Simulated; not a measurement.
# RuRh: the cost of one run

Computed with an electronic-structure code (DFT PBE, scalar-relativistic, plane waves, PAW, unless a step's input says otherwise).

### 1 Starting point

Symmetry: F-43m, No. 216, cubic system. The conventional cell has a = 4.983 Å, b = 4.983 Å, c = 4.983 Å, α = 90.00°, β = 90.00°, γ = 90.00°. Ru (site symmetry -43m) is surrounded by 4 Rh at 2.16 Å. Around Rh (site symmetry -43m) lie 4 Ru at 2.16 Å.

As a file:

```
Ru Rh
1.0
     0.00000    2.49147    2.49147
     2.49147    0.00000    2.49147
     2.49147    2.49147    0.00000
Ru Rh
1 1
Direct
  0.25000 0.25000 0.25000
  0.00000 0.00000 0.00000
```

Recipe of the guess: species swapped into a database cell of AlAs (F-43m, No. 216), with Rh on the Al sites and Ru on the As sites. The dimensions are guesses.

### 2 Probe: one point on a coarse mesh

input.yaml

```yaml
crystal:
  lattice:
    - [0.0, 2.49147162, 2.49147162]
    - [2.49147162, 0.0, 2.49147162]
    - [2.49147162, 2.49147162, 0.0]
  atoms:
    - { symbol: Ru, position: [0.25, 0.25, 0.25] }
    - { symbol: Rh, position: [0.0, 0.0, 0.0] }
basis:
  ecutwfc: 420
kpoints:
  mp_grid: { grid: [6, 6, 6] }
hamiltonian:
  xc: pbe
scf:
  occupations: { method: gaussian, width: 0.1 }
  lower_state_search: "off"
output:
  forces: true
  stress: true
  eigenvalues: true
```

On the command line:

```bash
$ dft run input.yaml --threads 1 --pin off --max-ram 2560MiB --backend cpu --events-out ev --progress --plain --runs-dir out
```

**Question.** How long does this run take on 1 thread of AMD EPYC (Zen 3), shared host, and how much memory does it need?

About 2.4 s, with a peak of 0.31 GiB.
